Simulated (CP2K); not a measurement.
# GeCl2 (SMILES Cl[Ge]Cl): GFN1-xTB

Aim: the vertical ionisation energy of GeCl2 at GFN1-xTB, from 2 runs. 

The results are computed with CP2K 2026.2.

1 further run of the same task is left out (it didn't finish).

**1. The molecule**

GeCl2: 3 atoms, total charge 0, spin state singlet. SMILES: `Cl[Ge]Cl`. Geometry: relaxed at PBE0-D4/def2-TZVP.

Bond lengths: Cl1–Ge2 2.182 Å, Ge2–Cl3 2.182 Å. Angles: Cl1–Ge2–Cl3 100.0°.

**2. The energy at GFN1-xTB**

qs.inp reads:

```
&GLOBAL
  PROJECT_NAME qs
  RUN_TYPE ENERGY
  PRINT_LEVEL MEDIUM
&END
&FORCE_EVAL
  METHOD Quickstep
  &DFT
    CHARGE 0
    MULTIPLICITY 1
    &QS
      METHOD XTB
      EPS_DEFAULT 1.0E-10
      &XTB
        GFN_TYPE 1
        CHECK_ATOMIC_CHARGES F
      &END
    &END
    &POISSON
      PERIODIC NONE
      POISSON_SOLVER ANALYTIC
    &END
    # SCF settings
    &SCF
      SCF_GUESS ATOMIC
      EPS_SCF 1.0E-06
      MAX_SCF 150
      ADDED_MOS 2
      &DIAGONALIZATION
        ALGORITHM STANDARD
      &END
      &MIXING
        METHOD BROYDEN_MIXING
        ALPHA 0.4
        NBUFFER 8
      &END
      &SMEAR ON
        METHOD FERMI_DIRAC
        ELECTRONIC_TEMPERATURE [K] 300
      &END
    &END
    # extra output
    &PRINT
      &MOMENTS
        PERIODIC F
        REFERENCE COM
        MAX_MOMENT 1
      &END
      &MO ON
        ENERGIES T
        OCCUPATION_NUMBERS T
        NDIGITS 6
        &EACH
          QS_SCF 0
        &END
        ADD_LAST NUMERIC
      &END
      &HIRSHFELD OFF
      &END
    &END
  &END
  # structure
  &SUBSYS
    # vacuum box
    &CELL
      ABC [angstrom] 8.9 11.3 9.3
      PERIODIC NONE
    &END
    &COORD
      Cl    -0.065420    -1.681680     0.422740
      Ge    -0.421210     0.067170    -0.832020
      Cl     0.486630     1.614500     0.409270
    &END
    &TOPOLOGY
      &CENTER_COORDINATES
      &END
    &END
  &END
&END
```

Run with:

```
$ OMP_NUM_THREADS=1 cp2k.psmp qs.inp > qs.out
```

Output:

```text
CP2K| version string:                                       CP2K version 2026.2
[...]
 GLOBAL| Method name                                                        CP2K
[...]
 GLOBAL| Run type                                                         ENERGY
[...]
                             - Atoms:                                          3
[...]
                             - Spherical basis functions:                     27
[...]
 Number of electrons:                                                         18
[...]
     1 NoMix/Diag. 0.40E+00    0.0     0.42694495       -10.2211526513 -1.02E+01
[...]
    22 Broy./Diag. 0.40E+00    0.0     0.00000026       -10.2491894350 -1.81E-06
  *** SCF run converged in    22 steps ***
[...]
  Fermi energy:                                                -0.32908128428239
[...]
 TB_DIPOLE| Moment [Debye]         -1.35405871       0.21624399      -2.67477270
 TB_DIPOLE| Derivative [a.u.]       0.00000000       0.00000000       0.00000000
[...]
 ENERGY| Total FORCE_EVAL ( QS ) energy [hartree]            -10.249189434977495
[...]
```

Wall time 1.5 s (1 thread of Intel Xeon at 2.70GHz, shared host); peak memory 0.26 GiB.

**3. The doublet cation, same level**

run.inp reads:

```
&GLOBAL
  PROJECT_NAME run
  RUN_TYPE ENERGY
  PRINT_LEVEL MEDIUM
&END GLOBAL

&FORCE_EVAL
  METHOD Quickstep
  &DFT
    CHARGE 1
    MULTIPLICITY 2
    LSD T
    &QS
      METHOD XTB
      EPS_DEFAULT 1.0E-10
      &XTB
        GFN_TYPE 1
        CHECK_ATOMIC_CHARGES F
      &END XTB
    &END QS
    &POISSON
      PERIODIC NONE
      POISSON_SOLVER ANALYTIC
    &END POISSON
    &SCF
      SCF_GUESS ATOMIC
      EPS_SCF 1.0E-06
      MAX_SCF 150
      ADDED_MOS 2
      &DIAGONALIZATION
        ALGORITHM STANDARD
      &END DIAGONALIZATION
      &MIXING
        METHOD BROYDEN_MIXING
        ALPHA 0.4
        NBUFFER 8
      &END MIXING
      &SMEAR ON
        METHOD FERMI_DIRAC
        ELECTRONIC_TEMPERATURE [K] 300
        FIXED_MAGNETIC_MOMENT 1.0
      &END SMEAR
    &END SCF
    &PRINT
      &MOMENTS
        PERIODIC F
        REFERENCE COM
        MAX_MOMENT 1
      &END MOMENTS
      &MO ON
        ENERGIES T
        OCCUPATION_NUMBERS T
        NDIGITS 6
        &EACH
          QS_SCF 0
        &END EACH
        ADD_LAST NUMERIC
      &END MO
      &HIRSHFELD OFF
      &END HIRSHFELD
    &END PRINT
  &END DFT
  &SUBSYS
    &CELL
      ABC 8.9 11.3 9.3
      PERIODIC NONE
    &END CELL
    &COORD
      Cl    -0.065420    -1.681680     0.422740
      Ge    -0.421210     0.067170    -0.832020
      Cl     0.486630     1.614500     0.409270
    &END COORD
    &TOPOLOGY
      &CENTER_COORDINATES
      &END CENTER_COORDINATES
    &END TOPOLOGY
  &END SUBSYS
&END FORCE_EVAL
```

Run with:

```
$ OMP_NUM_THREADS=1 cp2k.psmp -i run.inp > run.out 2>&1
```

Output:

```text
CP2K| version string:                                       CP2K version 2026.2
[...]
 GLOBAL| Method name                                                        CP2K
[...]
 GLOBAL| Run type                                                         ENERGY
[...]
                             - Atoms:                                          3
[...]
                             - Spherical basis functions:                     27
[...]
 Number of electrons:                                                          9
[...]
     1 NoMix/Diag. 0.40E+00    0.0     0.92010527        -9.4750569220 -9.48E+00
[...]
 *** WARNING in qs_mo_occupation.F:754 :: Fermi-Dirac smearing includes ***
 *** the last MO => Add more MOs for proper smearing.                   ***
 *** WARNING in qs_mo_occupation.F:754 :: Fermi-Dirac smearing includes ***
 *** the last MO => Add more MOs for proper smearing.                   ***
[...]
    66 Broy./Diag. 0.40E+00    0.0     0.00000016        -9.7444732822  2.44E-07
  *** SCF run converged in    66 steps ***
[...]
  Fermi energy:                                                -0.58505185426635
[...]
 TB_DIPOLE| Moment [Debye]         -0.56859260       0.09086535      -1.12320300
 TB_DIPOLE| Derivative [a.u.]       0.00000000       0.00000000       0.00000000
[...]
 ENERGY| Total FORCE_EVAL ( QS ) energy [hartree]             -9.744473282181636
[...]
```

Run time: 1.5 s. Hardware: 1 thread of Intel Xeon at 2.70GHz, shared host; peak memory 0.26 GiB.

**4. Outcome**

At GFN1-xTB:

| quantity | value |
| --- | --- |
| singlet GeCl2: total energy | -10.24919 Eh |
| singlet GeCl2: dipole moment (from atomic charges alone) | 3.01 D |
| singlet GeCl2: HOMO energy | -10.73 eV |
| singlet GeCl2: LUMO energy | -8.06 eV |
| singlet GeCl2: HOMO–LUMO gap | 2.67 eV |
| singlet GeCl2: dispersion energy | -2.95 kJ/mol |
| doublet cation: total energy | -9.74447 Eh |
| doublet cation: HOMO energy (highest over α and β) | -16.72 eV |
| doublet cation: LUMO energy (lowest over α and β) | -16.72 eV |
| doublet cation: dispersion energy | -2.95 kJ/mol |
| vertical ionisation energy (to the doublet cation) | 13.734 eV |

**Reading.** The vertical ionisation energy comes to 13.73 eV (1325 kJ/mol). xTB total energies overstate such differences by several eV unless an empirical shift is taken off; none is applied here. The dipole (singlet GeCl2) comes from point charges on the atoms alone, without atomic dipoles, so it is partial.
